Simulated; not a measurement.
# MgZn2S3: from a guess to a relaxed structure, part 2 of 2

The task: take a trial cell of MgZn2S3 to zero force and stress.

DFT PBE, scalar-relativistic, plane waves, PAW. The steps go on from the part before.

## 4. Full relaxation

The end of the coarse run is made exact in the group found at a tolerance of 0.06 Å and reduced to its primitive cell.

File input.yaml:

```yaml
crystal:
  lattice:
    - [-1.8215716145, 1.8215716145, 7.7184068773]
    - [1.8215716145, -1.8215716145, 7.7184068773]
    - [1.8215716145, 1.8215716145, -7.7184068773]
  atoms:
    - { symbol: Mg, position: [0.5, 0.5, 0.0] }
    - { symbol: Zn, position: [0.8322411947, 0.8322411947, 0.0] }
    - { symbol: Zn, position: [0.1677588053, 0.1677588053, 0.0] }
    - { symbol: S, position: [0.0, 0.0, 0.0] }
    - { symbol: S, position: [0.6692483728, 0.6692483728, 0.0] }
    - { symbol: S, position: [0.3307516272, 0.3307516272, 0.0] }
basis:
  ecutwfc: 420
kpoints:
  mp_grid: { grid: [14, 14, 14] }
hamiltonian:
  xc: pbe
scf:
  occupations: { method: gaussian, width: 0.02 }
output:
  forces: true
  stress: true
  eigenvalues: true
  write_density: true
  write_potential: true
  elf: true
  volumetric_format: npy
relax:
  adjacent_minimum: "off"
  f_tol: 0.01
  max_steps: 80
  cell: { stress_tol: 0.05 }
```

The run is started by

```console
dft run input.yaml --threads 1 --pin off --max-ram 2560MiB --backend cpu --events-out ev --progress --plain --runs-dir out
```

Standard output:

```text
Warning: RAYON_NUM_THREADS=1 ignored (pool sized by the plan → 1); use --threads N
basis.fft_grid_basis auto: the FFT boxes are laid along the combinations [[1, -1, 0], [0, 1, 0], [1, 0, 1]] of the cell's own vectors, 5.152, 8.137 and 3.643 Å long. The dense box has 36×60×25 points. Along the cell's own vectors, as sized, it would have 60×60×60, 4.00 times as many. Of the 16 symmetry operations that the crystal satisfies within crystal.symmetry.tolerance (time reversal apart; of a slab, those that keep its plane) the dense box along the cell's own vectors carries 16, and the one as laid loses 14 of those. basis.fft_grid_basis: typed keeps the cell's own vectors: state it where this run's energies or levels are differenced outside the engine with another run's, or held beside a run that keeps those vectors. Those combinations have planes normal to reciprocal vector 3, as the cell's own vectors have. Each planar average written beside output.write_density, output.write_potential has a row for each plane of the box: 25. The volumetric files lie along those combinations, not along the cell's own vectors: a cube or XSF file states them, and fields.json those of NumPy files.
Engine: dft, aarch64-unknown-linux-gnu
Pseudopotentials: kind: paw
Pseudopotential: Mg, paw, valence charge 10, recommended cutoff 420 eV (normal), Mg.paw
Pseudopotential: Zn, paw, valence charge 12, recommended cutoff 420 eV (normal), Zn.paw
Pseudopotential: S, paw, valence charge 6, recommended cutoff 420 eV (normal), S.paw
Functional definition: PBE
  parameter kappa = 0.804
  parameter beta = 0.06672455060314922
  exchange = pbe_x(kappa = kappa, mu = beta*pi^2/3)
  correlation = pbe_c(beta = beta)
Crystal: 6 atoms, lattice volume = 102.442 Å³
Basis set: ecut = 420 eV, 1989 PW (Γ), FFT grids on a1−a2, a2, a1+a3, exchange–correlation on 72×120×50 points (8 copies of the dense FFT grid, shifted against one another)
Bands: 32, of which v1, the nominal top of the filled ones, is band 26 counted from 1 (25 counted from 0)
Symmetry: 16 space group operations
Space group: I4/mmm (ITA 139), of the structure as read, at distance tolerance 4.7e-5 Å
k-points: 244 of 2744
Non-local potential: Mg, projectors of the file, l = 0: 3, l = 1: 2, l = 2: 1
Non-local potential: Zn, projectors of the file, l = 0: 2, l = 1: 2, l = 2: 3, l = 3: 1
Non-local potential: S, projectors of the file, l = 0: 2, l = 1: 2, l = 2: 2
PAW form: soft (Blöchl's): semilocal exchange-correlation on the pseudo side does not see the compensation charge
PAW one-centre angular grid: Mg, 110 points (default); XC on 64 Gauss nodes
PAW one-centre angular grid: Zn, 590 points (default); XC on 64 Gauss nodes
PAW one-centre angular grid: S, 110 points (default); XC on 64 Gauss nodes
Initial density: superposition of atomic densities (neutral atoms: chi_scale 0, normalization atom), corrected by the library's trained network
Initial wavefunctions: pseudopotential atomic-orbital guess
Functional: x = pbe(κ = 0.804, μ = 0.2195149727645171), c = pbe(β = 0.06672455060314922)
SCF iter   1: F=—  HF=-11272.901937 eV  |F-HF|=—  |Δ(HF+E_count)|=         —  Δρ=1.61e-3  dr2=8.43e-3  ethr=1.77e-3  ⟨swp⟩=6.8  Hψ=37021  notcnv=0  defer=1
preconditioner: auto → Resta (q_TF=auto, 2.437 Å⁻¹)  ε∞=6.5  [insulator: Δε(μ)=0.444 eV  Ē_g=10.394 eV  σ=0.020 eV  W_gap=1.00  n_scr=20 (ndim 8)  ℏωp=24.3 eV  f_vac=0.000  D(μ)=0.00/eV (n_scr^D=0)  ε∞_Penn≈6.5]
SCF iter   2: F=—  HF=-11272.899586 eV  |F-HF|=—  |Δ(HF+E_count)|=   2.35e-3  Δρ=7.94e-4  dr2=1.88e-3  ethr=1.62e-5  ⟨swp⟩=2.0  Hψ=13159  notcnv=0  defer=336
SCF iter   3: F=—  HF=-11272.899297 eV  |F-HF|=—  |Δ(HF+E_count)|=   2.89e-4  Δρ=4.54e-4  dr2=4.00e-4  ethr=3.61e-6  ⟨swp⟩=2.0  Hψ=12201  notcnv=0  defer=336
SCF iter   4: F=—  HF=-11272.899171 eV  |F-HF|=—  |Δ(HF+E_count)|=   1.27e-4  Δρ=2.21e-4  dr2=7.08e-5  ethr=7.69e-7  ⟨swp⟩=2.0  Hψ=12128  notcnv=0  defer=336
SCF iter   5: F=—  HF=-11272.899145 eV  |F-HF|=—  |Δ(HF+E_count)|=   2.55e-5  Δρ=5.78e-5  dr2=3.97e-6  ethr=1.36e-7  ⟨swp⟩=2.0  Hψ=12379  notcnv=0  defer=336
SCF iter   6: F=—  HF=-11272.899147 eV  |F-HF|=—  |Δ(HF+E_count)|=   1.29e-6  Δρ=2.04e-5  dr2=4.53e-7  ethr=7.63e-9  ⟨swp⟩=2.1  Hψ=12088  notcnv=0  defer=336
SCF iter   7: F=-11272.899147 eV  HF=-11272.899147 eV  |F-HF|=1.42e-9  |Δ(HF+E_count)|=   1.65e-7  Δρ=4.62e-6  dr2=1.96e-8  ethr=1.92e-10  ⟨swp⟩=13.0  Hψ=59887  notcnv=0
SCF 1 converged in 7 iterations: F = -11272.899147 eV  dr2 = 1.96e-8
relax step   1: F+E_penalty+E_count = -11272.89914674 eV  Δ(F+E_penalty+E_count) = +0.000e0 eV  max|allowed force component| = 1.997e-2 eV/Å  Δτ_max = 0.0000 Å  P = -0.056 GPa  Ω = 102.442 Å³  (7 SCF iters, dr2 threshold 1.00e-7 eV, accepted)
Crystal: 6 atoms, lattice volume = 102.392 Å³
Basis set: ecut = 420 eV, 1973 PW (Γ), FFT grids on a1−a2, a2, a1+a3, exchange–correlation on 72×120×50 points (8 copies of the dense FFT grid, shifted against one another)
Initial density: handed on by an earlier stage of this run
Initial wavefunctions: those handed on with the density
iter 1 solved again at ethr=2.79e-8 eV; its pass at ethr=3.10e-3 eV (dr2=1.45e-5 eV) is discarded
SCF iter   1: F=—  HF=-11272.899244 eV  |F-HF|=—  |Δ(HF+E_count)|=         —  Δρ=1.68e-4  dr2=1.49e-5  ethr=2.79e-8  ⟨swp⟩=2.0  Hψ=32758  notcnv=0
preconditioner: auto → Resta (q_TF=auto, 2.437 Å⁻¹)  ε∞=6.5  [insulator: Δε(μ)=0.422 eV  Ē_g=10.418 eV  σ=0.020 eV  W_gap=1.00  n_scr=20 (ndim 8)  ℏωp=24.3 eV  f_vac=0.000  D(μ)=0.00/eV (n_scr^D=0)  ε∞_Penn≈6.5]
SCF iter   2: F=—  HF=-11272.899234 eV  |F-HF|=—  |Δ(HF+E_count)|=   1.02e-5  Δρ=7.95e-5  dr2=3.18e-6  ethr=2.79e-8  ⟨swp⟩=2.5  Hψ=12288  notcnv=0
SCF iter   3: F=—  HF=-11272.899233 eV  |F-HF|=—  |Δ(HF+E_count)|=   1.00e-6  Δρ=1.04e-5  dr2=1.84e-7  ethr=6.12e-9  ⟨swp⟩=2.1  Hψ=11841  notcnv=0
SCF iter   4: F=—  HF=-11272.899233 eV  |F-HF|=—  |Δ(HF+E_count)|=   5.98e-8  Δρ=1.29e-5  dr2=1.10e-7  ethr=4.80e-11  ⟨swp⟩=8.2  Hψ=51320  notcnv=0
SCF iter   5: F=-11272.899233 eV  HF=-11272.899233 eV  |F-HF|=5.82e-11  |Δ(HF+E_count)|=   6.35e-8  Δρ=1.88e-6  dr2=5.38e-9  ethr=4.80e-11  ⟨swp⟩=6.0  Hψ=48291  notcnv=0
SCF 2 converged in 5 iterations: F = -11272.899233 eV  dr2 = 5.38e-9
relax step   2: F+E_penalty+E_count = -11272.89923276 eV  Δ(F+E_penalty+E_count) = -8.603e-5 eV  max|allowed force component| = 1.278e-2 eV/Å  Δτ_max = 0.0017 Å  P = -0.011 GPa  Ω = 102.392 Å³  energy of the carried Pulay correction = +1.753e-5 eV  (5 SCF iters, dr2 threshold 2.49e-8 eV, accepted)
Crystal: 6 atoms, lattice volume = 102.388 Å³
iter 1 solved again at ethr=1.10e-7 eV; its pass at ethr=3.10e-3 eV (dr2=5.72e-5 eV) is discarded
SCF iter   1: F=—  HF=-11272.899308 eV  |F-HF|=—  |Δ(HF+E_count)|=         —  Δρ=3.15e-4  dr2=5.95e-5  ethr=1.10e-7  ⟨swp⟩=2.2  Hψ=32536  notcnv=0
preconditioner: auto → Resta (q_TF=auto, 2.437 Å⁻¹)  ε∞=6.5  [insulator: Δε(μ)=0.425 eV  Ē_g=10.419 eV  σ=0.020 eV  W_gap=1.00  n_scr=20 (ndim 8)  ℏωp=24.3 eV  f_vac=0.000  D(μ)=0.00/eV (n_scr^D=0)  ε∞_Penn≈6.5]
SCF iter   2: F=—  HF=-11272.899287 eV  |F-HF|=—  |Δ(HF+E_count)|=   2.15e-5  Δρ=1.47e-4  dr2=1.13e-5  ethr=1.10e-7  ⟨swp⟩=2.4  Hψ=12040  notcnv=0
SCF iter   3: F=—  HF=-11272.899280 eV  |F-HF|=—  |Δ(HF+E_count)|=   6.09e-6  Δρ=1.67e-5  dr2=3.99e-7  ethr=2.18e-8  ⟨swp⟩=2.0  Hψ=12033  notcnv=0
SCF iter   4: F=—  HF=-11272.899281 eV  |F-HF|=—  |Δ(HF+E_count)|=   5.35e-7  Δρ=1.72e-5  dr2=1.74e-7  ethr=7.68e-10  ⟨swp⟩=2.0  Hψ=12444  notcnv=0
SCF iter   5: F=—  HF=-11272.899281 eV  |F-HF|=—  |Δ(HF+E_count)|=   1.18e-7  Δρ=3.23e-6  dr2=1.46e-8  ethr=3.34e-10  ⟨swp⟩=2.0  Hψ=12251  notcnv=0
SCF iter   6: F=-11272.899281 eV  HF=-11272.899281 eV  |F-HF|=2.22e-10  |Δ(HF+E_count)|=   2.10e-9  Δρ=6.91e-7  dr2=8.38e-10  ethr=1.96e-11  ⟨swp⟩=7.0  Hψ=42106  notcnv=0
SCF 3 converged in 6 iterations: F = -11272.899281 eV  dr2 = 8.38e-10
relax step   3: F+E_penalty+E_count = -11272.89928086 eV  Δ(F+E_penalty+E_count) = -4.809e-5 eV  max|allowed force component| = 1.173e-3 eV/Å  Δτ_max = 0.0032 Å  P = +0.003 GPa  Ω = 102.388 Å³  energy of the carried Pulay correction = +1.900e-5 eV  (6 SCF iters, dr2 threshold 1.02e-8 eV, accepted)
Initial wavefunctions: pseudopotential atomic-orbital guess (no wavefunctions were taken with the density)
iter 1 solved again at ethr=7.75e-8 eV; its pass at ethr=3.10e-3 eV (dr2=4.03e-5 eV) is discarded
SCF iter   1: F=—  HF=-11272.899265 eV  |F-HF|=—  |Δ(HF+E_count)|=         —  Δρ=2.29e-6  dr2=7.67e-9  ethr=7.75e-8  ⟨swp⟩=3.0  Hψ=56819  notcnv=0
eigensolver tolerance schedule: the retry pair's looser diagonalisation over-reported the residual by 5253.19 of it (diagonalisation noise at 0.15 of the residual, at the tolerance the schedule requests for it); recorded, not acted on — ethr = c·dr2/N_el stays at c = 1.0e-1
preconditioner: auto → Resta (q_TF=auto, 2.437 Å⁻¹)  ε∞=6.5  [insulator: Δε(μ)=0.424 eV  Ē_g=10.419 eV  σ=0.020 eV  W_gap=1.00  n_scr=20 (ndim 8)  ℏωp=24.3 eV  f_vac=0.000  D(μ)=0.00/eV (n_scr^D=0)  ε∞_Penn≈6.5]
SCF iter   2: F=—  HF=-11272.899261 eV  |F-HF|=—  |Δ(HF+E_count)|=   3.46e-6  Δρ=1.56e-6  dr2=1.68e-9  ethr=1.47e-11  ⟨swp⟩=3.0  Hψ=19822  notcnv=0
SCF iter   3: F=—  HF=-11272.899261 eV  |F-HF|=—  |Δ(HF+E_count)|=  2.64e-10  Δρ=7.77e-7  dr2=4.84e-10  ethr=3.24e-12  ⟨swp⟩=2.1  Hψ=13437  notcnv=0
SCF iter   4: F=—  HF=-11272.899261 eV  |F-HF|=—  |Δ(HF+E_count)|=  3.15e-10  Δρ=4.63e-7  dr2=1.39e-10  ethr=1.00e-12  ⟨swp⟩=2.0  Hψ=13908  notcnv=0
SCF iter   5: F=-11272.899261 eV  HF=-11272.899261 eV  |F-HF|=3.64e-12  |Δ(HF+E_count)|=  8.00e-11  Δρ=1.07e-7  dr2=1.31e-11  ethr=1.00e-12  ⟨swp⟩=6.0  Hψ=36063  notcnv=0
SCF 4 converged in 5 iterations: F = -11272.899261 eV  dr2 = 1.31e-11
relax step   4: F+E_penalty+E_count = -11272.89926119 eV  Δ(F+E_penalty+E_count) = +1.967e-5 eV  max|allowed force component| = 1.177e-3 eV/Å  Δτ_max = 0.0000 Å  P = +0.003 GPa  Ω = 102.388 Å³  stress off target by 4.78e-3 GPa  SCF on the basis re-selected at this cell (its energy is not comparable with the rows above)  (5 SCF iters)
basis re-selected at this cell: Δ(F+E_penalty+E_count) = +1.967e-5 eV, ΔP = +0.000 GPa vs the last step (what re-selecting the basis moved, of the pressure what is left beyond the Pulay correction that the steps carried, after the strain that the cell walked since its last selection, with what the two solves' SCF thresholds leave and, on support functions, any second-order correction that the steps lacked; it is no measure of the basis error at this ecutwfc). This SCF's stress stands 4.78e-3 GPa from its target on what of the cell is left free (relax.cell.stress_tol is 5.00e-2 GPa) and its largest allowed force component is 1.18e-3 eV/Å (relax.f_tol is 1.00e-2 eV/Å): within both
SCF converged after 5 iterations
Free energy (F): -11272.899261 eV
Harris-Foulkes:  -11272.899261 eV  (|F-HF|=3.64e-12)
Internal energy: -11272.899261 eV  (E = F + TS)
E sigma→0 (E₀):  -11272.899261 eV
Fermi energy:    7.801091 eV
--- Per-component energies (eV) ---
  E_band       = -250.843187
  E_kinetic    = 660.557814
  E_local      = -5355.424428  (includes V_loc(G=0)·N_el)
  E_nonlocal   = 1414.840409
  E_hartree    = 2140.945105
  E_xc         = -594.698813
  E_vxc        = -403.924965  (∫ρ·V_xc dr)
  E_paw        = -5756.097755  (= ΣΔE_a)
  E_vpaw       = -848.781451  (= ΣTr[D̂ρ^β])
  E_aug_tail   = -0.000734  (compensation charges beyond the density's cutoff)
  E_ewald      = -3783.020860
  E_smearing   = -0.000000  (= −TS)
  E_closure    = 0.000000  (closes the sum)
  Σ components = -11272.899261   (vs F -11272.899261, Δ=0.00e0)
--- Forces (eV/Å), atoms counted from 1 ---
  atom   1  Mg     0.00000000    -0.00000000    -0.00000000
  atom   2  Zn    -0.00000000    -0.00000000     0.00004432
  atom   3  Zn     0.00000000     0.00000000    -0.00004432
  atom   4  S     -0.00000000     0.00000000     0.00000000
  atom   5  S      0.00000000    -0.00000000     0.00117663
  atom   6  S      0.00000000     0.00000000    -0.00117663
  max |Σ_I F_I| component: 1.08e-19 eV/Å
--- Stress (GPa, compression-positive) ---
        0.004780      -0.000000       0.000000
       -0.000000       0.004780      -0.000000
        0.000000      -0.000000      -0.001047
  P = ⅓ Tr σ = 0.0028 GPa (0.028 kbar)
--- Band table (eV; the first three rows and the last of 244) ---
  k-point 0: bands = ["-67.5745", "-34.3351", "-34.3248", "-34.3248", "-5.8887", "-4.6224", "-4.5836", "1.1435", "1.2652", "1.2888", "1.3607", "1.3946", "1.4224", "1.4224", "1.4394", "1.5168", "1.5168", "3.7738", "4.0610", "5.5683", "5.5683", "5.8165", "5.8165", "7.0320", "7.0927", "7.0927", "8.9852", "9.0387", "11.0170", "12.4636", "13.5234", "16.0192"]
  k-point 1: bands = ["-67.5745", "-34.3350", "-34.3250", "-34.3250", "-5.8143", "-4.5786", "-4.5439", "1.1426", "1.2532", "1.2888", "1.3569", "1.3624", "1.3791", "1.4203", "1.4545", "1.5122", "1.5162", "3.7023", "3.7661", "5.4159", "5.6353", "5.8143", "5.8165", "6.6256", "6.9431", "6.9876", "9.3567", "9.6276", "11.4032", "12.8023", "13.7704", "15.6174"]
  k-point 2: bands = ["-67.5745", "-34.3350", "-34.3255", "-34.3255", "-5.5996", "-4.4625", "-4.4354", "1.1438", "1.2259", "1.2483", "1.2708", "1.2907", "1.3693", "1.4158", "1.4849", "1.5053", "1.5148", "3.3216", "3.5421", "5.0209", "5.1907", "5.7876", "5.9185", "6.1830", "6.7082", "6.7097", "10.3538", "10.7316", "12.2698", "13.6902", "14.4176", "14.6519"]
  k-point 243: bands = ["-67.5745", "-34.3351", "-34.3248", "-34.3248", "-5.6041", "-5.3719", "-4.1172", "1.1895", "1.2878", "1.3616", "1.3947", "1.4118", "1.4118", "1.4392", "1.5306", "1.5306", "1.6896", "2.6841", "5.2683", "5.2683", "5.4680", "5.5026", "6.5712", "6.5712", "6.6150", "6.6150", "8.1298", "11.3554", "12.2935", "12.4149", "14.1518", "14.3319"]
--- Relaxed structure (3 steps of the walk, 3 accepted, 1 SCFs on fresh bases) ---
  F+E_penalty+E_count = -11272.89926119 eV   max|allowed force component| = 1.177e-3 eV/Å   (the final SCF, on the basis selected at the relaxed cell)
  cell:  # Å, volume = 102.3879 Å³
    - [-1.8212522634685497, 1.8212522634685497, 7.7170009395816885]
    - [1.8212522634685497, -1.8212522634685497, 7.7170009395816885]
    - [1.8212522634685497, 1.8212522634685497, -7.7170009395816885]
  atoms:
    - { symbol: Mg, position: [0.5, 0.5, 1.7824060414557912e-35] }
    - { symbol: Zn, position: [0.831925869160144, 0.831925869160144, 1.3285985630543707e-35] }
    - { symbol: Zn, position: [0.16807413083985592, 0.16807413083985592, -7.580655655206932e-36] }
    - { symbol: S, position: [-2.9264517431110207e-21, -2.9264517431110116e-21, 8.346122737978643e-36] }
    - { symbol: S, position: [0.6693044268025282, 0.6693044268025282, 2.8399541000038518e-36] }
    - { symbol: S, position: [0.3306955731974718, 0.3306955731974718, -7.459724419073643e-36] }
```

Wall time 4.5 min (1 thread of Arm Neoverse V1, shared host); peak memory 0.82 GiB.

Relaxation path:

```csv
step,energy from step 1 (eV/cell),largest force component (eV/Å),pressure (GPa),volume (Å³)
1,0.0000,0.0200,-0.06,102.44
2,-0.0001,0.0128,-0.01,102.39
3,-0.0001,0.0012,0.00,102.39
4,-0.0001,0.0012,0.00,102.39
```

Step 1 is the start. Step 4 repeats the geometry before it on a plane-wave basis chosen anew for that cell, so its energy need not be comparable with the rows above.

Lengths and angles in the start's conventional setting:

|  | before | after | change |
| --- | --- | --- | --- |
| a (Å) | 3.643 | 3.643 | 0.0 % |
| b (Å) | 3.643 | 3.643 | 0.0 % |
| c (Å) | 15.437 | 15.434 | 0.0 % |
| volume (Å³/atom) | 17.07 | 17.06 | -0.1 % |
| shortest distance (Å) | 2.516 | 2.510 | -0.2 % |
| space group (0.01 Å) | I4/mmm | I4/mmm | same |

Forces and stress were held to the start's 16 operations: a distortion of lower symmetry was not tested.

The maps below are laid out on this run's own conventional cell (a, b, c = 3.643, 3.643, 15.434 Å).

Density in a lattice plane of the grid's cell (edges 3.64 and 15.43 Å, at 0.000 of the third edge), which holds Mg and Zn and S.

Ten even steps from ' ' (-0.04 e/Å³) to '@' (31.42 e/Å³):
```
            
            
**          
..          
            
            
            
            
            
@@          
            
            
            
            
            
..          
**          
            
            
            
```
Columns run along the first of these edges and rows up along the second, over one cell in 6 and 20 even steps from the bottom left corner. Atoms in the plane (fractional): Mg at (0.00, 0.50), Zn at (0.00, 0.83), Zn at (0.00, 0.17), S at (0.00, 0.00), S at (0.00, 0.67), S at (0.00, 0.33).

ELF in the same plane.

Ten even steps from '0' (0.00) to '9' (0.86):
```
995059
210001
011011
011011
541014
696069
297079
982028
100000
240104
100000
982028
297079
696069
541014
011011
011011
210001
995059
098189
```
Columns run along the first of these edges and rows up along the second, over one cell in 6 and 20 even steps from the bottom left corner. Atoms in the plane (fractional): Mg at (0.00, 0.50), Zn at (0.00, 0.83), Zn at (0.00, 0.17), S at (0.00, 0.00), S at (0.00, 0.67), S at (0.00, 0.33).

Both are smooth fields of the valence electrons: close to the nuclei they are not physical.

Outside the cores ELF peaks at 0.89 in the shell around S, 0.9 Å from S.

## 5. A run with other settings

File input.yaml:

```yaml
crystal:
  lattice:
    - [-1.8212522635, 1.8212522635, 7.7170009396]
    - [1.8212522635, -1.8212522635, 7.7170009396]
    - [1.8212522635, 1.8212522635, -7.7170009396]
  atoms:
    - { symbol: Mg, position: [0.5, 0.5, 0.0] }
    - { symbol: Zn, position: [0.8319258692, 0.8319258692, 0.0] }
    - { symbol: Zn, position: [0.1680741308, 0.1680741308, 0.0] }
    - { symbol: S, position: [0.0, 0.0, 0.0] }
    - { symbol: S, position: [0.6693044268, 0.6693044268, 0.0] }
    - { symbol: S, position: [0.3306955732, 0.3306955732, 0.0] }
basis:
  ecutwfc: 420
kpoints:
  mp_grid: { grid: [1, 1, 1] }
hamiltonian:
  xc: pbe
scf:
  occupations: { method: gaussian, width: 0.02 }
  max_iter: 60
output:
  forces: true
  eigenvalues: true
  stress: true
```

The run is started by

```console
dft run input.yaml --threads 1 --pin off --max-ram 2560MiB --backend cpu --events-out ev --progress --plain --runs-dir out
```

Standard output, cut to the lines that bear on the results:

```text
Warning: RAYON_NUM_THREADS=1 ignored (pool sized by the plan → 1); use --threads N
[...]
[... 5 set-up lines as earlier in the session ...]
[...]
Crystal: 6 atoms, lattice volume = 102.388 Å³
Basis set: ecut = 420 eV, 1973 PW (Γ), FFT grids on a1+a3, a2+a3, a3, exchange–correlation on 50×50×120 points (8 copies of the dense FFT grid, shifted against one another)
Bands: 32, of which v1, the nominal top of the filled ones, is band 26 counted from 1 (25 counted from 0)
[... 2 set-up lines as earlier in the session ...]
k-points: 1
[...]
SCF iter   1: F=—  HF=-11262.222475 eV  |F-HF|=—  |Δ(HF+E_count)|=         —  Δρ=3.95e-2  dr2=2.16e0  ethr=1.77e-3  ⟨swp⟩=11.0  Hψ=160  notcnv=0
[...]
SCF iter   9: F=-11261.707966 eV  HF=-11261.707966 eV  |F-HF|=4.48e-9  |Δ(HF+E_count)|=   5.26e-8  Δρ=5.79e-6  dr2=3.75e-8  ethr=1.92e-10  ⟨swp⟩=5.0  Hψ=117  notcnv=0
[...]
SCF converged after 9 iterations
Free energy (F): -11261.707966 eV
[...]
E sigma→0 (E₀):  -11261.707966 eV
Fermi energy:    8.420181 eV
[...]
--- Forces (eV/Å), atoms counted from 1 ---
  atom   1  Mg     0.00000000     0.00000000     0.00000000
  atom   2  Zn     0.00000000     0.00000000    -0.31094124
  atom   3  Zn     0.00000000     0.00000000     0.31094124
  atom   4  S     -0.00000000     0.00000000    -0.00000000
  atom   5  S      0.00000000     0.00000000     1.50830141
  atom   6  S      0.00000000     0.00000000    -1.50830141
[...]
--- Stress (GPa, compression-positive) ---
       25.219469       0.000000       0.000000
        0.000000      25.219469       0.000000
        0.000000       0.000000      -7.618221
  P = ⅓ Tr σ = 14.2736 GPa (142.736 kbar)
--- Band table (eV) ---
[...]
```

Run time: 1.1 s. Hardware: 1 thread of Arm Neoverse V1, shared host; peak memory 0.28 GiB.

## 6. A look at that input

The run converged and reported no error. Convergence says nothing about whether the input makes sense.

In the input, kpoints.mp_grid.grid is [1, 1, 1]. One k-point can't sample the Brillouin zone of so small a cell.

The way back: set kpoints.mp_grid.grid to [14, 14, 14].

```tsv
run	ending	energy change	pressure (GPa)	gap (eV)	force (eV/Å)	cycles	time
step 4	converged	0	0.0	0.42	0.00	-	4.5 min
altered	converged	+1.87 eV/atom	14.3	1.32	1.51	9	1.1 s
```

Changing the k-point mesh moves the energy by +1.87 eV/atom, and the pressure goes from 0.0 to 14.3 GPa, the gap on the mesh goes from 0.42 to 1.32 eV and the largest force goes from 0.00 to 1.51 eV/Å. The energy is not variational in the mesh, so the sign tells nothing. A gap read on a mesh depends on which points the mesh holds, and a coarse mesh shifts the density too.

## 7. What came out

What follows sums up all 2 parts. Changes of volume or cell count from the first structure of part 1.

```
                              quantity                                                                       value
symmetry at the end (tolerance 0.02 Å)                                                space group I4/mmm (No. 139)
                     conventional cell  a = 3.643 Å, b = 3.643 Å, c = 15.434 Å, α = 90.00°, β = 90.00°, γ = 90.00°
                                volume                                                               17.06 Å³/atom
              energy over the elements                                                               -0.81 eV/atom
                       gap on the mesh                                                                     0.42 eV
```

**Reading.** The space group I4/mmm (No. 139) is kept, and the volume per atom shrinks by 12.6 % from the first guess. It lies below the elements, which doesn't yet make it stable: competing phases were not computed in this session. No finished test with a distortion of lower symmetry is shown, so the end may be a saddle point.
